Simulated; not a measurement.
This script for a single point in a Gaussian basis of C2H3BrGe, SMILES C#[C][GeH2][Br] with the program through its Python package holds a mistake.

`c2h3brge.xyz`
```text
7

C     1.90060    0.22500    0.74050
C     0.78240    0.03690    0.33230
Ge   -0.97470   -0.25790   -0.30940
Br   -1.67020    1.59450   -1.53520
H     2.88260    0.39020    1.09890
H    -1.93240   -0.47430    0.89000
H    -0.98840   -1.51430   -1.21710
```

Script `run_energy.py`:
```python
"""Single point of C2H3BrGe."""

from dataclasses import dataclass

import dft as az


@dataclass
class Options:
    basis: str = "def2-SVPD"
    xc: str = "pbe0"
    dispersion: str = "d3bj"


cfg = Options()

geometry = az.Crystal.molecule_from_extxyz("c2h3brge.xyz")

model = (
    geometry.calculation()
    .basis(gaussian=cfg.basis)
    .functional(cfg.xc, dispersion=cfg.dispersion)  # level of theory
)
outcome = model.run(cores=2, threads=1)
rep = outcome.report

print("reference energy %16.6f eV" % rep["reference_energy_ev"])
print("total energy     %16.6f eV" % rep["free_energy_ev"])
print("occupied (up, down):", rep["n_occupied"], " virtual:", rep["n_virtual"], " frozen:", rep["n_frozen"])
```

`python run_energy.py` gives:
```text
Traceback (most recent call last):
  File "run_energy.py", line 24, in <module>
    outcome = model.run(cores=2, threads=1)
TypeError: Calculation.run() got an unexpected keyword argument 'cores'
```

Why does it end like this?

The fault: run() has no such keyword. The correction:

```diff
--- before
+++ after
@@ -23,3 +23,3 @@
 )
-outcome = model.run(cores=2, threads=1)
+outcome = model.run(threads=1)
 rep = outcome.report
```

With that change:

Running `python run_energy.py` prints:
```text
reference energy   -128651.625275 eV
total energy       -128651.770787 eV
occupied (up, down): [41, 41]  virtual: [102, 102]  frozen: 0
```

Notes:
- Total energies depend on the basis set; only differences at equal settings carry meaning.
- The geometry is a force-field or estimated start, not a minimum of this method, and the basis set is short of its limit.
- Total less reference energy is the dispersion correction.
- Finished in 7 s on 1 thread of Arm Neoverse V2 (shared host), peak memory 0.41 GiB.

(A comment or docstring line of the script was reworded after the run, the code is as it ran; lines on the test bed's own set-up are left out of the output.)
